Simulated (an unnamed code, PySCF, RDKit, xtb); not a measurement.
# C6H6F2O: ranking a sample of isomers, part 2 of 2

A sample of isomers of C6H6F2O is drawn. Aim: find which of them has the lowest free energy at 298.15 K, then its properties. The sample is small against all isomers, and the most stable one of this formula need not be in it.

xtb, the unnamed code and PySCF; isolated molecules. The steps go on from the part before.

### Step 12. Free energies and the winner

Energies in kcal/mol from c156a; G adds the thermal terms to the CCSD(T)/def2-SVP + MP2/def2-TZVPP - MP2/def2-SVP energy. The columns left of the relaxed level are at the tight-binding geometries.

```csv
label,SMILES,spin,GFN2-xTB,HF/STO-3G,r2SCAN-D4/def2-SVP,PBE0-D3(BJ)/def2-SVP,HF/def2-SVP,MP2/def2-SVP,CCSD(T)/def2-SVP + MP2/def2-TZVPP - MP2/def2-SVP,G,share at equilibrium,T1
c156a,Cc1ccc(C(F)F)o1,singlet,0.0,0.0,0.0,0.0,0.0,0.0,0.0,0.0,100.0 %,0.012
c773b,FC(F)C1=COC=CC1,singlet,17.1,19.2,14.9,14.2,9.8,16.9,12.4,13.0,< 0.1 %,0.012
c956b,FCC1=C[C@H](F)C=CO1,singlet,18.4,25.5,21.5,20.9,15.9,24.4,17.4,17.6,< 0.1 %,0.012
```

Lowest found: c156a, `Cc1ccc(C(F)F)o1`, a singlet. Bond lengths: C1–C2 1.480 Å, C2–C3 1.368 Å, C3–C4 1.427 Å, C4–C5 1.363 Å, C5–C6 1.486 Å, C6–F7 1.354 Å, C6–F8 1.354 Å, C2–O9 1.352 Å, C5–O9 1.353 Å, C1–H10 1.102 Å, C1–H11 1.097 Å, C1–H12 1.101 Å, C3–H13 1.088 Å, C4–H14 1.087 Å, C6–H15 1.104 Å. Some angles: C1–C2–C3 133.4°, C1–C2–O9 117.1°, C3–C2–O9 109.5°, C2–C3–C4 106.6°, C3–C4–C5 105.8°, C4–C5–C6 133.2°, C4–C5–O9 110.2°, C6–C5–O9 116.6°, C5–C6–F7 111.1°, C5–C6–F8 111.1°.

```xyz
15

C    -1.5431    0.0790    1.0754
C    -0.4280    0.5848    0.2434
C     0.1981    1.7977    0.1458
C     1.2092    1.6548   -0.8510
C     1.1229    0.3653   -1.2839
C     1.8764   -0.4198   -2.2952
F     3.1952   -0.4656   -1.9940
F     1.7790    0.1437   -3.5220
O     0.1353   -0.2841   -0.6256
H    -2.3858   -0.2586    0.4513
H    -1.9026    0.8727    1.7423
H    -1.2244   -0.7759    1.6924
H    -0.0403    2.6885    0.7225
H     1.9116    2.4061   -1.2040
H     1.4872   -1.4514   -2.3458
```

### Step 13. Density, orbitals and dipole (PBE0/def2-SVPD)

The input, input.yaml:

```yaml
crystal:
  periodic: [false, false, false]
  atoms:
    - symbol: C
      position_ang: [-1.543123, 0.079036, 1.075367]
    - symbol: C
      position_ang: [-0.427957, 0.584783, 0.243445]
    - symbol: C
      position_ang: [0.198113, 1.797678, 0.145773]
    - symbol: C
      position_ang: [1.209189, 1.654807, -0.850956]
    - symbol: C
      position_ang: [1.122854, 0.365307, -1.283881]
    - symbol: C
      position_ang: [1.876354, -0.419806, -2.295183]
    - symbol: F
      position_ang: [3.195165, -0.465633, -1.994038]
    - symbol: F
      position_ang: [1.778950, 0.143677, -3.521953]
    - symbol: O
      position_ang: [0.135328, -0.284138, -0.625610]
    - symbol: H
      position_ang: [-2.385754, -0.258578, 0.451299]
    - symbol: H
      position_ang: [-1.902599, 0.872736, 1.742250]
    - symbol: H
      position_ang: [-1.224400, -0.775875, 1.692417]
    - symbol: H
      position_ang: [-0.040332, 2.688530, 0.722486]
    - symbol: H
      position_ang: [1.911629, 2.406124, -1.204000]
    - symbol: H
      position_ang: [1.487180, -1.451422, -2.345807]
basis:
  gaussian:
    orbitals: def2-SVPD
output: {forces: true, orbitals: {seedname: orbitals}}
hamiltonian:
  xc: pbe0
```

Command:

```console
$ dft run input.yaml --threads 4 --pin off --max-ram 7830MiB --events-out events.jsonl --progress --plain --runs-dir runs
```

The program printed (excerpt; [...] marks lines left out):

```text
Warning: RAYON_NUM_THREADS=4 ignored (pool sized by the plan → 4); use --threads N
Functional definition: PBE0
  name "PBE0"
[...]
1953 factors; their error is unknown
[...]
mean field -13775.89821835 eV, -506.2549218853 hartree, gradient 2.8e-5 eV, S^2 0.000000; 0 other end points of the search recorded, 0 dependent functions left out
[...]
reference -13775.89825991 eV, -506.2549234126 hartree; 34, 34 occupied and 203, 203 virtual orbitals, 1953 factors
[...]
Atom 10 at    -1.902599     0.872736     1.742250 Å, force     0.021640    -0.030955    -0.034156 eV/Å
Atom 11 at    -1.224400    -0.775875     1.692417 Å, force    -0.015177     0.032548    -0.020971 eV/Å
Atom 12 at    -0.040332     2.688530     0.722486 Å, force     0.003860    -0.033022    -0.017366 eV/Å
Atom 13 at     1.911629     2.406124    -1.204000 Å, force    -0.025367    -0.040321     0.007745 eV/Å
Atom 14 at     1.487180    -1.451422    -2.345807 Å, force     0.080763     0.072045    -0.045959 eV/Å
Dipole moment:    -0.449535     0.053881     0.437993 e Å
```

Wall time 8.4 s (4 threads of Arm Neoverse V1, shared host); peak memory 0.86 GiB.

### Step 14. Electronic excitations (TD-PBE0/def2-SVPD)

An in-house driver calls PySCF's response routines at TD-PBE0/def2-SVPD; it has no typed input.

The program printed:

```text
coarse grid: 13496 points
cycle   1  E = -506.0767461628  dE =  1.547e+00  |g| = 7.331e-01  |ddm| = 7.947e+00
cycle   2  E = -505.9872872891  dE =  8.946e-02  |g| = 1.041e+00  |ddm| = 2.023e+00
cycle   3  E = -506.1778379823  dE = -1.906e-01  |g| = 8.294e-02  |ddm| = 1.188e+00
cycle   4  E = -506.1789385197  dE = -1.101e-03  |g| = 4.476e-02  |ddm| = 2.378e-01
cycle   5  E = -506.1793705223  dE = -4.320e-04  |g| = 1.454e-02  |ddm| = 9.370e-02
cycle   6  E = -506.1794155433  dE = -4.502e-05  |g| = 4.364e-03  |ddm| = 2.911e-02
cycle   7  E = -506.1794195757  dE = -4.032e-06  |g| = 1.181e-03  |ddm| = 8.519e-03
final grid: 133896 points
cycle   8  E = -506.2549136943  dE = -2.582e-05  |g| = 1.197e-02  |ddm| = 1.426e-01
cycle   9  E = -506.2548647524  dE =  4.894e-05  |g| = 2.000e-02  |ddm| = 3.903e-02
cycle  10  E = -506.2549410496  dE = -7.630e-05  |g| = 2.184e-03  |ddm| = 2.581e-02
cycle  11  E = -506.2549422175  dE = -1.168e-06  |g| = 3.894e-04  |ddm| = 5.139e-03
cycle  12  E = -506.2549422456  dE = -2.814e-08  |g| = 1.261e-04  |ddm| = 7.321e-04
cycle  13  E = -506.2549422491  dE = -3.467e-09  |g| = 2.723e-05  |ddm| = 2.584e-04
cycle  14  E = -506.2549422493  dE = -1.486e-10  |g| = 1.418e-05  |ddm| = 7.363e-05
converged SCF energy = -506.2549422493

Static polarisability (au): isotropic 74.938, principal 53.606 75.214 95.993

Singlet excitations
state   eV       nm        f      main configurations
  1   5.8743    211.1   0.29509   H->L 0.96
  2   6.3297    195.9   0.00037   H->L+1 0.98
  3   6.6638    186.1   0.01314   H->L+3 0.52, H-1->L 0.45
  4   6.9127    179.4   0.00559   H->L+2 0.98
  5   7.1823    172.6   0.00171   H->L+4 0.98
  6   7.7526    159.9   0.26893   H-1->L 0.37, H->L+3 0.36, H->L+7 0.23
  7   7.7846    159.3   0.00080   H->L+6 0.86
  8   7.7899    159.2   0.00975   H->L+5 0.91

Triplet excitations (Tamm-Dancoff, eV): 3.7829 5.2417 6.0133
```

The roots found:

| excited state | energy (eV) | strength |
| --- | --- | --- |
| 1 | 5.874 | 0.2951 |
| 2 | 6.330 | 0.0004 |
| 3 | 6.664 | 0.0131 |
| 4 | 6.913 | 0.0056 |
| 5 | 7.182 | 0.0017 |
| 6 | 7.753 | 0.2689 |
| 7 | 7.785 | 0.0008 |
| 8 | 7.790 | 0.0097 |

### Step 15. NMR shieldings (GIAO PBE0/pcSseg-1)

An in-house driver calls PySCF's response routines at GIAO PBE0/pcSseg-1; it has no typed input.

The program printed:

```text
coarse grid: 13496 points
cycle   1  E = -506.3627572522  dE =  1.624e+00  |g| = 7.856e-01  |ddm| = 3.661e+00
cycle   2  E = -506.2678616150  dE =  9.490e-02  |g| = 1.116e+00  |ddm| = 1.165e+00
cycle   3  E = -506.4714389017  dE = -2.036e-01  |g| = 8.337e-02  |ddm| = 6.880e-01
cycle   4  E = -506.4725095516  dE = -1.071e-03  |g| = 4.755e-02  |ddm| = 1.092e-01
cycle   5  E = -506.4729952083  dE = -4.857e-04  |g| = 1.467e-02  |ddm| = 4.724e-02
cycle   6  E = -506.4730395318  dE = -4.432e-05  |g| = 4.494e-03  |ddm| = 1.380e-02
cycle   7  E = -506.4730435247  dE = -3.993e-06  |g| = 1.319e-03  |ddm| = 3.725e-03
final grid: 133896 points
cycle   8  E = -506.5489504296  dE = -2.934e-05  |g| = 1.285e-02  |ddm| = 3.451e-02
cycle   9  E = -506.5488964272  dE =  5.400e-05  |g| = 2.152e-02  |ddm| = 2.073e-02
cycle  10  E = -506.5489801660  dE = -8.374e-05  |g| = 2.228e-03  |ddm| = 1.397e-02
cycle  11  E = -506.5489813466  dE = -1.181e-06  |g| = 4.194e-04  |ddm| = 2.208e-03
cycle  12  E = -506.5489813759  dE = -2.932e-08  |g| = 1.520e-04  |ddm| = 3.983e-04
cycle  13  E = -506.5489813809  dE = -4.984e-09  |g| = 2.954e-05  |ddm| = 1.310e-04
cycle  14  E = -506.5489813811  dE = -1.752e-10  |g| = 1.328e-05  |ddm| = 3.739e-05
converged SCF energy = -506.5489813811

GIAO shielding tensors (ppm)
atom      isotropic    diamagn.    paramagn.     s11        s22        s33       span
  0 C      169.405     245.510     -76.105    157.503    162.345    188.367     30.865
  1 C       28.745     257.168    -228.423    -49.423     36.820     98.839    148.262
  2 C       69.986     254.642    -184.656     -9.837     70.097    149.698    159.535
  3 C       68.001     254.082    -186.081    -13.346     53.982    163.366    176.712
  4 C       30.836     260.869    -230.033    -43.059     37.493     98.073    141.131
  5 C       71.717     239.049    -167.332     56.843     72.287     86.022     29.178
  6 F      296.391     467.641    -171.250    194.603    329.841    364.728    170.125
  7 F      296.495     465.879    -169.385    194.672    329.920    364.892    170.219
  8 O       22.944     401.717    -378.773    -99.996    -45.963    214.792    314.788
  9 H       28.855      27.937       0.918     24.462     26.879     35.223     10.761
 10 H       29.110      28.043       1.067     24.370     28.167     34.793     10.422
 11 H       28.855      28.708       0.148     24.431     26.938     35.197     10.766
 12 H       24.959      32.266      -7.307     22.372     25.731     26.775      4.403
 13 H       24.381      31.355      -6.973     21.842     24.637     26.664      4.823
 14 H       24.833      27.601      -2.768     22.151     24.284     28.064      5.913
```

Isotropic shieldings, averaged over atoms that the bond graph makes equivalent (absolute, not shifts):

```csv
atoms,shielding (ppm)
C1,169.4
C2,28.7
C3,70.0
C4,68.0
C5,30.8
C6,71.7
"F7, F8",296.4
O9,22.9
"H10, H11, H12",28.94
H13,24.96
H14,24.38
H15,24.83
```

### Step 16. The cation at the same geometry (PBE0/def2-SVPD)

The input, input.yaml:

```yaml
crystal:
  periodic: [false, false, false]
  atoms:
    - {symbol: C, position_ang: [-1.543123, 0.079036, 1.075367]}
    - {symbol: C, position_ang: [-0.427957, 0.584783, 0.243445]}
    - {symbol: C, position_ang: [0.198113, 1.797678, 0.145773]}
    - {symbol: C, position_ang: [1.209189, 1.654807, -0.850956]}
    - {symbol: C, position_ang: [1.122854, 0.365307, -1.283881]}
    - {symbol: C, position_ang: [1.876354, -0.419806, -2.295183]}
    - {symbol: F, position_ang: [3.195165, -0.465633, -1.994038]}
    - {symbol: F, position_ang: [1.778950, 0.143677, -3.521953]}
    - {symbol: O, position_ang: [0.135328, -0.284138, -0.625610]}
    - {symbol: H, position_ang: [-2.385754, -0.258578, 0.451299]}
    - {symbol: H, position_ang: [-1.902599, 0.872736, 1.742250]}
    - {symbol: H, position_ang: [-1.224400, -0.775875, 1.692417]}
    - {symbol: H, position_ang: [-0.040332, 2.688530, 0.722486]}
    - {symbol: H, position_ang: [1.911629, 2.406124, -1.204000]}
    - {symbol: H, position_ang: [1.487180, -1.451422, -2.345807]}
basis:
  gaussian:
    orbitals: def2-SVPD
total_charge: 1
magnetization:
  spin_polarized: true
  initial_magnetization: 1
hamiltonian:
  xc: {name: PBE0}
```

Command:

```console
$ dft run input.yaml --threads 4 --pin off --max-ram 7830MiB --events-out events.jsonl --progress --plain --runs-dir runs
```

The program printed (excerpt; [...] marks lines left out):

```text
Warning: RAYON_NUM_THREADS=4 ignored (pool sized by the plan → 4); use --threads N
Functional definition: PBE0
  name "PBE0"
[...]
1953 factors; their error is unknown
[...]
mean field -13767.16766549 eV, -505.9340799852 hartree, gradient 5.1e-5 eV, S^2 0.761681; 0 other end points of the search recorded, 0 dependent functions left out
reference -13767.16770711 eV, -505.9340815150 hartree; 34, 33 occupied and 203, 204 virtual orbitals, 1953 factors
Total energy: -13767.16770711 eV, -505.9340815150 hartree
```

It took 12 s on 4 threads of Arm Neoverse V1, shared host; peak memory 1 GiB.

Difference from the parent: 8.73 eV.

### Step 17. The anion at the same geometry (PBE0/def2-SVPD)

The input, input.yaml:

```yaml
crystal:
  periodic: [false, false, false]
  atoms:
    - symbol: C
      position_ang: [-1.543123, 0.079036, 1.075367]
    - symbol: C
      position_ang: [-0.427957, 0.584783, 0.243445]
    - symbol: C
      position_ang: [0.198113, 1.797678, 0.145773]
    - symbol: C
      position_ang: [1.209189, 1.654807, -0.850956]
    - symbol: C
      position_ang: [1.122854, 0.365307, -1.283881]
    - symbol: C
      position_ang: [1.876354, -0.419806, -2.295183]
    - symbol: F
      position_ang: [3.195165, -0.465633, -1.994038]
    - symbol: F
      position_ang: [1.778950, 0.143677, -3.521953]
    - symbol: O
      position_ang: [0.135328, -0.284138, -0.625610]
    - symbol: H
      position_ang: [-2.385754, -0.258578, 0.451299]
    - symbol: H
      position_ang: [-1.902599, 0.872736, 1.742250]
    - symbol: H
      position_ang: [-1.224400, -0.775875, 1.692417]
    - symbol: H
      position_ang: [-0.040332, 2.688530, 0.722486]
    - symbol: H
      position_ang: [1.911629, 2.406124, -1.204000]
    - symbol: H
      position_ang: [1.487180, -1.451422, -2.345807]
basis:
  gaussian:
    orbitals: def2-SVPD
total_charge: -1
magnetization:
  spin_polarized: true
  initial_magnetization: 1
hamiltonian:
  xc: pbe0
scf:
  lower_state_search: "off"
```

Command:

```console
$ dft run input.yaml --threads 4 --pin off --max-ram 7830MiB --events-out events.jsonl --progress --plain --runs-dir runs
```

The program printed (excerpt; [...] marks lines left out):

```text
Warning: RAYON_NUM_THREADS=4 ignored (pool sized by the plan → 4); use --threads N
Functional definition: PBE0
  name "PBE0"
[...]
1953 factors; their error is unknown
[...]
mean field -13774.46336961 eV, -506.2021921667 hartree, gradient 3.0e-6 eV, S^2 0.762581; 0 other end points of the search recorded, 0 dependent functions left out
reference -13774.46341045 eV, -506.2021936674 hartree; 35, 34 occupied and 202, 203 virtual orbitals, 1953 factors
Total energy: -13774.46341045 eV, -506.2021936674 hartree
Checks for a lower state left out: stability, starts, cluster_reference, orbital_swaps, neighbouring_geometries, increment
```

Wall time 19 s (4 threads of Arm Neoverse V1, shared host); peak memory 1.5 GiB.

Parent less the species with the added electron: -1.43 eV. The extra electron isn't bound at this geometry, so the number measures the basis, not the molecule.

### Step 18. The triplet at the same geometry (PBE0/def2-SVPD)

The input, input.yaml:

```yaml
basis:
  gaussian: {orbitals: def2-SVPD}
crystal:
  periodic: [false, false, false]
  atoms:
    - {symbol: C, position_ang: [-1.543123, 0.079036, 1.075367]}
    - {symbol: C, position_ang: [-0.427957, 0.584783, 0.243445]}
    - {symbol: C, position_ang: [0.198113, 1.797678, 0.145773]}
    - {symbol: C, position_ang: [1.209189, 1.654807, -0.850956]}
    - {symbol: C, position_ang: [1.122854, 0.365307, -1.283881]}
    - {symbol: C, position_ang: [1.876354, -0.419806, -2.295183]}
    - {symbol: F, position_ang: [3.195165, -0.465633, -1.994038]}
    - {symbol: F, position_ang: [1.778950, 0.143677, -3.521953]}
    - {symbol: O, position_ang: [0.135328, -0.284138, -0.625610]}
    - {symbol: H, position_ang: [-2.385754, -0.258578, 0.451299]}
    - {symbol: H, position_ang: [-1.902599, 0.872736, 1.742250]}
    - {symbol: H, position_ang: [-1.224400, -0.775875, 1.692417]}
    - {symbol: H, position_ang: [-0.040332, 2.688530, 0.722486]}
    - {symbol: H, position_ang: [1.911629, 2.406124, -1.204000]}
    - {symbol: H, position_ang: [1.487180, -1.451422, -2.345807]}
total_charge: 0
magnetization: {spin_polarized: true, initial_magnetization: 2}
hamiltonian: {xc: {name: PBE0}}
```

Command:

```console
$ dft run input.yaml --threads 4 --pin off --max-ram 7830MiB --events-out events.jsonl --progress --plain --runs-dir runs
```

The program printed (excerpt; [...] marks lines left out):

```text
Warning: RAYON_NUM_THREADS=4 ignored (pool sized by the plan → 4); use --threads N
Functional definition: PBE0
  name "PBE0"
[...]
1953 factors; their error is unknown
[...]
mean field -13772.10184732 eV, -506.1154078230 hartree, gradient 1.9e-5 eV, S^2 2.016089; 2 other end points of the search recorded, 0 dependent functions left out
reference -13772.10188910 eV, -506.1154093583 hartree; 35, 33 occupied and 202, 204 virtual orbitals, 1953 factors
Total energy: -13772.10188910 eV, -506.1154093583 hartree
```

Wall time 15 s (4 threads of Arm Neoverse V1, shared host); peak memory 1.1 GiB.

It lies 3.80 eV above the singlet.

### Step 19. What came out

What follows sums up all 2 parts.

| quantity | value |
| --- | --- |
| lowest structure found | Cc1ccc(C(F)F)o1, singlet |
| next finalist | FC(F)C1=COC=CC1, singlet, 13.0 kcal/mol higher in G |
| share at equilibrium, among the finalists | 100.0 % |
| funnel | 31 starts, 28 minima at GFN2-xTB, 10 screening runs, 3 relaxed, 3 ranked |
| dipole moment (PBE0/def2-SVPD) | 3.03 D |
| HOMO energy (PBE0/def2-SVPD) | -6.80 eV |
| LUMO energy (PBE0/def2-SVPD) | -0.36 eV |
| HOMO–LUMO gap (PBE0/def2-SVPD) | 6.44 eV |
| lowest excitation (TD-PBE0/def2-SVPD) | 5.87 eV (f = 0.295) |
| lowest triplet excitation, same level, Tamm-Dancoff | 3.78 eV |
| vertical ionisation energy | 8.73 eV |
| vertical electron affinity | -1.43 eV (unbound: the value depends on the basis) |
| vertical triplet less singlet | +3.80 eV |

The lowest structure found is `Cc1ccc(C(F)F)o1`. Among the finalists first place is clear (13.0 kcal/mol); structures outside the list aren't covered. GFN2-xTB, HF/STO-3G, r2SCAN-D4/def2-SVP, PBE0-D3(BJ)/def2-SVP, HF/def2-SVP and MP2/def2-SVP already put its bonding pattern lowest among the structures in one piece. Lowest found is not proven lowest: the search is finite, and each finalist counts with one conformer. Only 14 drawn patterns were tried, so whole families of isomers are missing, and the result ranks this sample alone.
